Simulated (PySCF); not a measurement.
# C3H9ClSn (trimethyltin chloride): levels of theory compared

Wanted: a comparison of 6 runs (HF/STO-3G, HF/3-21G, HF/def2-SVP, B2PLYP/STO-3G, PBE0/def2-SVP, CCSD(T)/3-21G) of C3H9ClSn (trimethyltin chloride). 

The calculation is run with PySCF 2.14.0.

1 further run of the same task is left out (set aside as unsound or not needed).

**1. The system as given**

The species is C3H9ClSn (14 atoms), meant as a singlet with charge 0. SMILES: `[CH3][Sn]([CH3])([CH3])[Cl]`. The shape is that of a PBE0-D4/def2-TZVP optimisation.

Bond lengths: C1–Sn2 2.133 Å, Sn2–C3 2.133 Å, Sn2–C4 2.133 Å, Sn2–Cl5 2.359 Å, C1–H6 1.090 Å, C1–H7 1.091 Å, C1–H8 1.090 Å, C3–H9 1.090 Å, C3–H10 1.091 Å, C3–H11 1.090 Å, C4–H12 1.091 Å, C4–H13 1.090 Å, C4–H14 1.090 Å. Some angles: C1–Sn2–C3 113.6°, C1–Sn2–C4 113.6°, C1–Sn2–Cl5 104.9°, C3–Sn2–C4 113.6°, C3–Sn2–Cl5 104.9°, C4–Sn2–Cl5 104.9°, Sn2–C1–H6 109.6°, Sn2–C1–H7 110.3°, Sn2–C1–H8 109.6°, Sn2–C3–H9 109.6°.

**2. Energy and gradient at HF/STO-3G (run 1)**

File job.py:

```python
# [CH3][Sn]([CH3])([CH3])[Cl]
from pyscf import gto

mol = gto.Mole()
mol.atom = '''
C       -1.897530       0.821980      -0.083740
Sn       0.105010       0.126990      -0.322450
C        1.474830       0.974030       1.076230
C        0.259110      -1.993860      -0.491150
Cl       0.789820       0.955280      -2.422100
H       -2.519280       0.427890      -0.887440
H       -2.300440       0.492650       0.875410
H       -1.912850       1.911020      -0.123440
H        2.489160       0.660940       0.829400
H        1.234290       0.644320       2.088260
H        1.417160       2.061430       1.030890
H       -0.028630      -2.469900       0.447650
H        1.286650      -2.266990      -0.730730
H       -0.397310      -2.345770      -1.286830
'''
mol.max_memory = 1860
mol.basis = 'sto-3g'
mol.charge = 0
mol.verbose = 4
mol.spin = 0
mol.build()

mf = mol.RHF()
mf.conv_tol = 1e-10
mf.kernel()
if not mf.converged:
    mf = mf.newton().run(mf.mo_coeff, mf.mo_occ)

e_final = mf.e_tot
print('E(%s) = %.9f' % ('HF', e_final))
grad = mf.nuc_grad_method().kernel()
dip = mf.dip_moment()
pop, q = mf.mulliken_pop()
```

Started as:

```console
OMP_NUM_THREADS=1 python job.py
```

Log:

```text
PySCF version 2.14.0

[... 64 lines left out ...]
converged SCF energy = -6535.47880756447
[... 12 lines left out ...]
Dipole moment(X, Y, Z, Debye): -1.12739, -1.36393,  3.45679
[... 75 lines left out ...]
charge of   13H =      0.05588
```

Wall time 27 s (1 thread of Intel Xeon at 2.50GHz (Skylake/Cascade Lake), shared host); peak memory 0.13 GiB.

**3. Energy and forces at HF/3-21G (run 2)**

File geometry.xyz:

```xyz
14

C     -1.897530     0.821980    -0.083740
Sn     0.105010     0.126990    -0.322450
C      1.474830     0.974030     1.076230
C      0.259110    -1.993860    -0.491150
Cl     0.789820     0.955280    -2.422100
H     -2.519280     0.427890    -0.887440
H     -2.300440     0.492650     0.875410
H     -1.912850     1.911020    -0.123440
H      2.489160     0.660940     0.829400
H      1.234290     0.644320     2.088260
H      1.417160     2.061430     1.030890
H     -0.028630    -2.469900     0.447650
H      1.286650    -2.266990    -0.730730
H     -0.397310    -2.345770    -1.286830
```

File run.py:

```python
from pyscf import gto, scf

mol = gto.Mole()
mol.atom = 'geometry.xyz'
mol.max_memory = 1860
mol.basis = '3-21g'
mol.spin = 0
mol.verbose = 4
mol.build()

mf = scf.RHF(mol)
mf.conv_tol = 1e-10
mf.kernel()
if not mf.converged:
    mf = mf.newton().run(mf.mo_coeff, mf.mo_occ)

e_tot = mf.e_tot
print(f'total energy: {e_tot:.8f} hartree')
grad = mf.nuc_grad_method().kernel()
mf.analyze()
```

Started as:

```console
OMP_NUM_THREADS=1 python run.py
```

Log:

```text
PySCF version 2.14.0

[... 91 lines left out ...]
MO #4   energy= -145.391625634523  occ= 2
[... 16 lines left out ...]
MO #21  energy= -7.91249910270739  occ= 2
[... 16 lines left out ...]
MO #38  energy= -0.572835600036224 occ= 2
[... 16 lines left out ...]
MO #55  energy= 0.304815977428994  occ= 0
[... 16 lines left out ...]
MO #72  energy= 1.05946148301284   occ= 0
[... 16 lines left out ...]
MO #89  energy= 2.01207518595747   occ= 0
[... 106 lines left out ...]
Dipole moment(X, Y, Z, Debye): -1.32069, -1.59787,  4.05086
```

Run time: 20 s. Hardware: 1 thread of Intel Xeon at 2.50GHz (Skylake/Cascade Lake), shared host; peak memory 0.18 GiB.

Runs 3 to 4 aren't shown in full; the table further down has their settings and results.

**4. Energy and forces at PBE0/def2-SVP (core potential) (run 5)**

File input.py:

```python
# [CH3][Sn]([CH3])([CH3])[Cl]
import pyscf.grad
from pyscf import gto, dft

system = gto.M(
    atom='''
C   -1.897530   0.821980  -0.083740
Sn   0.105010   0.126990  -0.322450
C    1.474830   0.974030   1.076230
C    0.259110  -1.993860  -0.491150
Cl   0.789820   0.955280  -2.422100
H   -2.519280   0.427890  -0.887440
H   -2.300440   0.492650   0.875410
H   -1.912850   1.911020  -0.123440
H    2.489160   0.660940   0.829400
H    1.234290   0.644320   2.088260
H    1.417160   2.061430   1.030890
H   -0.028630  -2.469900   0.447650
H    1.286650  -2.266990  -0.730730
H   -0.397310  -2.345770  -1.286830
''',
    verbose=4,
    ecp={'Sn': 'def2-svp'},
    max_memory=1860,
    basis='def2-svp',
    spin=0,
)

mf = dft.RKS(system)
mf.xc = 'pbe0'
mf.conv_tol = 1e-10
mf.grids.level = 5
mf.kernel()
if not mf.converged:
    mf = mf.newton().run(mf.mo_coeff, mf.mo_occ)

etot = mf.e_tot
print('E = %.10f Eh' % etot)
grad = mf.Gradients().kernel()
mf.analyze()
```

Started as:

```console
OMP_NUM_THREADS=1 python input.py
```

Log:

```text
PySCF version 2.14.0

[... 116 lines left out ...]
MO #11  energy= -3.47711057758894  occ= 2
[... 23 lines left out ...]
MO #35  energy= 0.02792631057894   occ= 0
[... 23 lines left out ...]
MO #59  energy= 0.563051062136315  occ= 0
[... 23 lines left out ...]
MO #83  energy= 1.05434161439733   occ= 0
[... 23 lines left out ...]
MO #107 energy= 1.97240815628075   occ= 0
[... 23 lines left out ...]
MO #131 energy= 51.9990849929097   occ= 0
[... 148 lines left out ...]
Dipole moment(X, Y, Z, Debye): -0.95323, -1.15306,  2.92267
```

Run time: 2.9 min. Hardware: 1 thread of Intel Xeon at 2.50GHz (Skylake/Cascade Lake), shared host; peak memory 1.4 GiB.

**5. The energy at CCSD(T)/3-21G (run 6)**

File calc.py:

```python
from pyscf import gto, cc

molecule = gto.M(
    atom='''
C     -1.897530     0.821980    -0.083740
Sn     0.105010     0.126990    -0.322450
C      1.474830     0.974030     1.076230
C      0.259110    -1.993860    -0.491150
Cl     0.789820     0.955280    -2.422100
H     -2.519280     0.427890    -0.887440
H     -2.300440     0.492650     0.875410
H     -1.912850     1.911020    -0.123440
H      2.489160     0.660940     0.829400
H      1.234290     0.644320     2.088260
H      1.417160     2.061430     1.030890
H     -0.028630    -2.469900     0.447650
H      1.286650    -2.266990    -0.730730
H     -0.397310    -2.345770    -1.286830
''',
    max_memory=1860,
    basis='3-21g',
    charge=0,
    verbose=4,
)

hf = molecule.RHF()
hf.conv_tol = 1e-10
hf.kernel()
if not hf.converged:
    hf = hf.newton().run(hf.mo_coeff, hf.mo_occ)

mycc = cc.CCSD(hf, frozen=26)
mycc.kernel()
e_t = mycc.ccsd_t()
e_final = mycc.e_tot + e_t
print('E(%s) = %.9f' % ('CCSD(T)', e_final))
dip = hf.dip_moment()
pop, q = hf.mulliken_pop()
```

Started as:

```console
OMP_NUM_THREADS=1 python calc.py
```

Log:

```text
PySCF version 2.14.0

[... 66 lines left out ...]
converged SCF energy = -6571.85825541869
[... 12 lines left out ...]
Init t2, MP2 energy = -6572.22566670689  E_corr(MP2) -0.367411288194609
[... 11 lines left out ...]
CCSD converged
[... 3 lines left out ...]
Dipole moment(X, Y, Z, Debye): -1.32069, -1.59787,  4.05086
[... 104 lines left out ...]
charge of   13H =      0.23341
```

Run time: 33 s. Hardware: 1 thread of Intel Xeon at 2.50GHz (Skylake/Cascade Lake), shared host; peak memory 0.36 GiB.

**6. The series**

```csv
run,level,core potential,task,energy (Eh),dipole moment (D) of the reference,HOMO energy (eV),LUMO energy (eV),wall time
1,HF/STO-3G,–,gradient,-6535.478808,3.88,-9.07,8.47,27 s
2,HF/3-21G,–,gradient,-6571.858255,4.55,-10.90,3.75,20 s
3,HF/def2-SVP (core potential),def2-svp,gradient,-791.508584,3.50,-10.72,3.56,55 s
4,B2PLYP/STO-3G,–,energy,-6538.094828,3.69,-6.95,5.78,34 s
5,PBE0/def2-SVP (core potential),def2-svp,gradient,-793.753245,3.28,-7.73,0.60,2.9 min
6,CCSD(T)/3-21G,–,energy,-6572.289804,4.55,-10.90,3.75,33 s
```

**7. Outcome**

| quantity | value |
| --- | --- |
| run 6: total energy | -6572.28980 Eh |
| run 6: dipole moment (Hartree–Fock density) | 4.55 D |
| run 6: HOMO energy (Hartree–Fock orbitals) | -10.90 eV |
| run 6: LUMO energy (Hartree–Fock orbitals) | 3.75 eV |
| run 6: HOMO–LUMO gap (Hartree–Fock orbitals) | 14.65 eV |
| run 6: correlation energy (26 core orbitals frozen) | -431.5 mEh |
| run 6: (T) correction | -9.41 mEh |
| run 6: T1 diagnostic | 0.007 |

Over runs 1, 2, 3, 4, 5 the dipole moment (its size) runs from 3.28 D (PBE0/def2-SVP) to 4.55 D (HF/3-21G). The two ends differ in method and basis and core potential. Over runs 1, 2, 3, 4, 5 the HOMO–LUMO gap runs from 8.33 eV (PBE0/def2-SVP) to 17.54 eV (HF/STO-3G). Totals of different functionals can't be ranked against each other. Some runs of one species differ in core potentials or relativity; totals across that change don't compare. In runs 1, 4 the basis is minimal, so the values are rough. In runs 1, 2, 4, 6 relativity is left out where basis or elements ask for it. All runs together took 5.7 min, the longest 2.9 min.
